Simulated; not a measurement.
# CrTe2 (P-3m1): equation of state

Program: an electronic-structure code. Level of theory: DFT PBE+U (U_eff = 3.7 eV on Cr 3d), scalar-relativistic, plane waves, PAW. These are calculated values, not measurements.

The runs add the D3(BJ) dispersion term to the functional named.

### Step 1. The starting structure

Symmetry: P-3m1, No. 164, trigonal system. The conventional cell has a = 3.926 Å, b = 3.926 Å, c = 5.793 Å, α = 90.00°, β = 90.00°, γ = 120.00°. Cr (site symmetry -3m) is surrounded by 6 Te at 2.74 Å. Te (site symmetry 3m) is surrounded by 3 Cr at 2.74 Å.

As a file:

```xyz
3
Lattice="3.9263 0.0000 0.0000 -1.9631 3.4002 0.0000 0.0000 0.0000 5.7931" Properties=species:S:1:pos:R:3 pbc="T T T"
Cr    0.0000    0.0000    2.8966
Te    0.0000    2.2668    1.3642
Te    1.9631    1.1334    4.4289
```

An earlier run at PBE+U (U_eff = 3.7 eV on Cr 3d) left this cell at 25.780 Å³/atom and -0.01 GPa (8×8×6 mesh).

Volume factors to run: 0.980, 1.020, 0.960, 1.040.

### Step 2. Scaling the volume by 0.980

input.yaml reads:

```yaml
crystal:
  lattice:
    - [3.8999034373, 0.0, 0.0]
    - [-1.9499517187, 3.377415449, 0.0]
    - [0.0, 0.0, 5.7542315755]
  atoms:
    - { symbol: Cr, position: [0.0, 0.0, 0.5], spin: 3.79 }
    - { symbol: Te, position: [0.3333333333, 0.6666666667, 0.235489487] }
    - { symbol: Te, position: [0.6666666667, 0.3333333333, 0.764510513] }
basis:
  ecutwfc: 420
  ecutrho_ratio: 4
kpoints:
  mp_grid: { grid: [8, 8, 6] }
hamiltonian:
  xc: pbe
  hubbard:
    sites:
      - { species: Cr, l: d, u_eff: 3.7, starting_ns: start.occupation_matrices }
    ns_hold: { iters: 6 }
  dispersion: d3bj
scf:
  occupations: { method: gaussian, width: 0.05 }
  lower_state_search: "off"
output:
  forces: true
  stress: true
  eigenvalues: true
  populations: true
magnetization:
  spin_polarized: true
relax:
  f_tol: 0.01
  max_steps: 40
  cell: { stress_tol: 0.1, fix: [volume] }
```

The open shells start from the occupation matrices of the run at the neighbouring geometry (file start.occupation_matrices).

The run is started by

```
$ dft run input.yaml --threads 2 --pin off --max-ram 5120MiB --backend cpu --events-out ev --progress --plain --runs-dir out
```

**Question.** How long does this run take on 2 threads of Arm Neoverse V2, shared host, and how much memory does it need?

About 35 s, with a peak of 0.57 GiB.
